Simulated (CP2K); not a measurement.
# C2H6O2Si (SMILES C[SiH2]C(=O)O): GFN0-xTB

What is the energy change on altering one bond length of C2H6O2Si at GFN0-xTB? 

The calculation is run with CP2K 2026.2.

1 further run of the same task is left out (set aside as unsound or not needed).

## Step 1: The molecule

The species is C2H6O2Si (11 atoms), meant as a singlet with charge 0. As SMILES, `C[SiH2]C(=O)O`. Geometry: relaxed at GFN2-xTB. This is one conformer, not always the lowest.

Bond lengths: C1–Si2 1.892 Å, Si2–C3 1.921 Å, C3–O4 1.206 Å, C3–O5 1.341 Å, C1–H6 1.087 Å, C1–H7 1.087 Å, C1–H8 1.086 Å, Si2–H9 1.466 Å, Si2–H10 1.466 Å, O5–H11 0.974 Å. Some angles: C1–Si2–C3 108.0°, Si2–C3–O4 127.3°, Si2–C3–O5 111.0°, O4–C3–O5 121.7°, C1–Si2–H9 112.8°, C1–Si2–H10 112.8°, C3–Si2–H9 106.4°, C3–Si2–H10 106.4°, Si2–C1–H6 111.1°, Si2–C1–H7 111.1°.

## Step 2: Energy and gradient at GFN0-xTB

Contents of mol.inp:

```
&GLOBAL
  PROJECT mol
  RUN_TYPE ENERGY_FORCE
  PRINT_LEVEL MEDIUM
&END GLOBAL

&FORCE_EVAL
  METHOD Quickstep
  &DFT
    &QS
      METHOD XTB
      EPS_DEFAULT 1.0E-10
      &XTB
        GFN_TYPE 0
        CHECK_ATOMIC_CHARGES F
      &END XTB
    &END QS
    &POISSON
      PERIODIC NONE
      POISSON_SOLVER ANALYTIC
    &END POISSON
    &SCF
      SCF_GUESS ATOMIC
      EPS_SCF 1.0E-06
      MAX_SCF 150
      ADDED_MOS 2
      &DIAGONALIZATION
        ALGORITHM STANDARD
      &END DIAGONALIZATION
      &MIXING
        METHOD DIRECT_P_MIXING
        ALPHA 0.4
      &END MIXING
      &SMEAR ON
        METHOD FERMI_DIRAC
        ELECTRONIC_TEMPERATURE [K] 300
      &END SMEAR
    &END SCF
    &PRINT
      &MOMENTS
        PERIODIC F
        REFERENCE COM
        MAX_MOMENT 1
      &END MOMENTS
      &MO ON
        ENERGIES T
        OCCUPATION_NUMBERS T
        NDIGITS 6
        &EACH
          QS_SCF 0
        &END EACH
        ADD_LAST NUMERIC
      &END MO
      &HIRSHFELD OFF
      &END HIRSHFELD
    &END PRINT
  &END DFT
  &SUBSYS
    &CELL
      ABC 13.6 14.9 13.1
      PERIODIC NONE
    &END CELL
    &COORD
      C     -1.133100     1.320520     0.399540
      Si     0.505820     0.377790     0.469660
      C      0.343930    -1.180070    -0.643100
      O     -0.616870    -1.522130    -1.286140
      O      1.477490    -1.896410    -0.635980
      H     -1.953960     0.706880     0.762450
      H     -1.375030     1.610950    -0.619710
      H     -1.099740     2.222300     1.003770
      H      1.629400     1.152380    -0.065320
      H      0.824790    -0.106630     1.815650
      H      1.397270    -2.685570    -1.200820
    &END COORD
    &TOPOLOGY
      &CENTER_COORDINATES
      &END CENTER_COORDINATES
    &END TOPOLOGY
  &END SUBSYS
  &PRINT
    &FORCES ON
    &END FORCES
  &END PRINT
&END FORCE_EVAL
```

The run is started by

```sh
$ OMP_NUM_THREADS=1 cp2k.psmp -i mol.inp > mol.out 2>&1
```

What it wrote:

```text
CP2K| version string:                                       CP2K version 2026.2
[...]
 GLOBAL| Method name                                                        CP2K
[...]
 GLOBAL| Run type                                                   ENERGY_FORCE
[...]
                             - Atoms:                                         11
[...]
                             - Spherical basis functions:                     37
[...]
 Number of electrons:                                                         30
[...]
  Fermi energy:                                                -0.30865974642544
[...]
 TB_DIPOLE| Moment [Debye]          2.44472850       0.41061865       1.32882567
 TB_DIPOLE| Derivative [a.u.]       0.00000000       0.00000000       0.00000000
[...]
 ENERGY| Total FORCE_EVAL ( QS ) energy [hartree]            -15.914297247089827
 FORCES| Atomic forces [hartree/bohr]
 FORCES|   Atom     x               y               z               |f|
 FORCES|      1  7.82470533E-03 -4.61501993E-03  3.92317291E-04   9.09276280E-03
 FORCES|      2 -3.52764439E-03 -1.69466316E-04 -1.66602251E-03   3.90494875E-03
 FORCES|      3  2.34914345E-02 -2.02501961E-03  8.72704496E-03   2.51417882E-02
 FORCES|      4 -1.11400116E-02 -1.64195605E-03 -5.89695630E-03   1.27110177E-02
 FORCES|      5 -1.14668733E-02  3.05476964E-03 -2.90499689E-03   1.22171931E-02
 FORCES|      6 -3.26406134E-04 -3.72038343E-03  1.74164293E-03   4.12081472E-03
 FORCES|      7  1.92603298E-03 -1.59050768E-04 -3.70709514E-03   4.18060457E-03
 FORCES|      8  2.08825153E-03  2.52006534E-03  2.50684830E-03   4.12259774E-03
 FORCES|      9 -6.41092265E-03 -2.58202408E-03  3.65220500E-03   7.81699296E-03
 FORCES|     10 -2.13673739E-03  4.07503614E-03 -6.26907005E-03   7.77642627E-03
 FORCES|     11 -3.21828915E-04  5.26304907E-03  3.42408240E-03   6.28709787E-03
 FORCES| Sum     3.86355444E-16  4.51028104E-17  8.45677695E-17
 FORCES| Total atomic force                                       3.98065950E-16
[...]
```

It took 1 s on 1 thread of Intel Xeon 6975P-C (Granite Rapids), shared host; peak memory 0.19 GiB.

## Step 3: The distorted shape, same level

Contents of mol.inp:

```
&global
  project mol
  run_type ENERGY_FORCE
  print_level MEDIUM
&end global

&force_eval
  method QS
  &dft
    &qs
      method XTB
      eps_default 1.0E-10
      &xtb
        gfn_type 0
        check_atomic_charges F
      &end xtb
    &end qs
    # no periodic images
    &poisson
      periodic NONE
      poisson_solver ANALYTIC
    &end poisson
    # self-consistent field
    &scf
      scf_guess ATOMIC
      eps_scf 1.0E-06
      max_scf 150
      added_mos 2
      &diagonalization
        algorithm STANDARD
      &end diagonalization
      &mixing
        method DIRECT_P_MIXING
        alpha 0.4
      &end mixing
      &smear ON
        method FERMI_DIRAC
        electronic_temperature [K] 300
      &end smear
    &end scf
    # extra output
    &print
      &moments
        periodic F
        reference COM
        max_moment 1
      &end moments
      &mo ON
        energies T
        occupation_numbers T
        ndigits 6
        &each
          qs_scf 0
        &end each
        add_last NUMERIC
      &end mo
      &hirshfeld OFF
      &end hirshfeld
    &end print
  &end dft
  &subsys
    &cell
      abc 13.6 14.9 13.2
      periodic NONE
    &end cell
    &coord
      C     -1.164997     1.368962     0.264942
      Si     0.473923     0.426232     0.335062
      C      0.312033    -1.131628    -0.777698
      O     -0.648767    -1.473688    -1.420738
      O      1.445593    -1.847968    -0.770578
      H     -1.985857     0.755322     0.627852
      H     -1.406927     1.659392    -0.754308
      H     -1.131637     2.270742     0.869172
      H      1.597503     1.200822    -0.199918
      H      0.824790    -0.106630     1.815650
      H      1.365373    -2.637128    -1.335418
    &end coord
    &topology
      &center_coordinates
      &end center_coordinates
    &end topology
  &end subsys
  &print
    &forces ON
    &end forces
  &end print
&end force_eval
```

The run is started by

```sh
$ OMP_NUM_THREADS=1 cp2k.psmp mol.inp > mol.out
```

What it wrote:

```text
CP2K| version string:                                       CP2K version 2026.2
[...]
 GLOBAL| Method name                                                        CP2K
[...]
 GLOBAL| Run type                                                   ENERGY_FORCE
[...]
                             - Atoms:                                         11
[...]
                             - Spherical basis functions:                     37
[...]
 Number of electrons:                                                         30
[...]
  Fermi energy:                                                -0.31138988110974
[...]
 TB_DIPOLE| Moment [Debye]          2.30737361       0.61932962       0.74070987
 TB_DIPOLE| Derivative [a.u.]       0.00000000       0.00000000       0.00000000
[...]
 ENERGY| Total FORCE_EVAL ( QS ) energy [hartree]            -15.908019878590808
 FORCES| Atomic forces [hartree/bohr]
 FORCES|   Atom     x               y               z               |f|
 FORCES|      1  8.11488898E-03 -5.07933107E-03  1.69030391E-03   9.72153046E-03
 FORCES|      2  1.43555418E-03 -6.91204741E-03  1.76597018E-02   1.90184722E-02
 FORCES|      3  2.36090789E-02 -2.49609023E-03  1.03059880E-02   2.58811217E-02
 FORCES|      4 -1.10141542E-02 -1.51019693E-03 -6.00897020E-03   1.26372469E-02
 FORCES|      5 -1.14533427E-02  2.95166799E-03 -3.03841168E-03   1.22116071E-02
 FORCES|      6 -5.55167620E-04 -3.63213593E-03  1.76780055E-03   4.07746751E-03
 FORCES|      7  2.15808816E-03 -2.82949732E-04 -3.67013240E-03   4.26699858E-03
 FORCES|      8  1.91789517E-03  2.65613784E-03  2.53500818E-03   4.14242159E-03
 FORCES|      9 -6.53844277E-03 -3.55610283E-03  5.81586760E-03   9.44570893E-03
 FORCES|     10 -7.39797959E-03  1.26467911E-02 -3.03833873E-02   3.37316120E-02
 FORCES|     11 -2.76418555E-04  5.21425715E-03  3.32623150E-03   6.19101775E-03
 FORCES| Sum     1.37693676E-17 -1.30104261E-17  1.70002901E-16
 FORCES| Total atomic force                                       1.71055117E-16
[...]
```

Wall time 0.97 s (1 thread of Intel Xeon 6975P-C (Granite Rapids), shared host); peak memory 0.19 GiB.

## Step 4: What came out

At GFN0-xTB:

| quantity | value |
| --- | --- |
| first shape: total energy | -15.91430 Eh |
| first shape: dipole moment (from atomic charges alone) | 2.81 D |
| first shape: HOMO energy | -10.60 eV |
| first shape: LUMO energy | -7.50 eV |
| first shape: HOMO–LUMO gap | 3.10 eV |
| first shape: dispersion energy | -7.41 kJ/mol |
| first shape: largest force on an atom | 1.293 eV/Å |
| distorted shape: total energy | -15.90802 Eh |
| distorted shape: dipole moment (from atomic charges alone) | 2.50 D |
| distorted shape: HOMO energy | -10.61 eV |
| distorted shape: LUMO energy | -7.58 eV |
| distorted shape: HOMO–LUMO gap | 3.03 eV |
| distorted shape: dispersion energy | -7.34 kJ/mol |
| distorted shape: largest force on an atom | 1.735 eV/Å |
| energy change with the Si2–H10 bond stretched from 1.466 to 1.612 Å | 0.171 eV |

In words: With the Si2–H10 bond stretched from 1.466 to 1.612 Å the energy rises by 0.17 eV (16.5 kJ/mol). The first shape isn't relaxed at this level, so the change isn't measured from a minimum. The largest force (first shape) is 1.29 eV/Å: the shape isn't a stationary point for this species at this level. The dipole (first shape) comes from point charges on the atoms alone, without atomic dipoles, so it is partial. The dipole (distorted shape) comes from point charges on the atoms alone, without atomic dipoles, so it is partial.
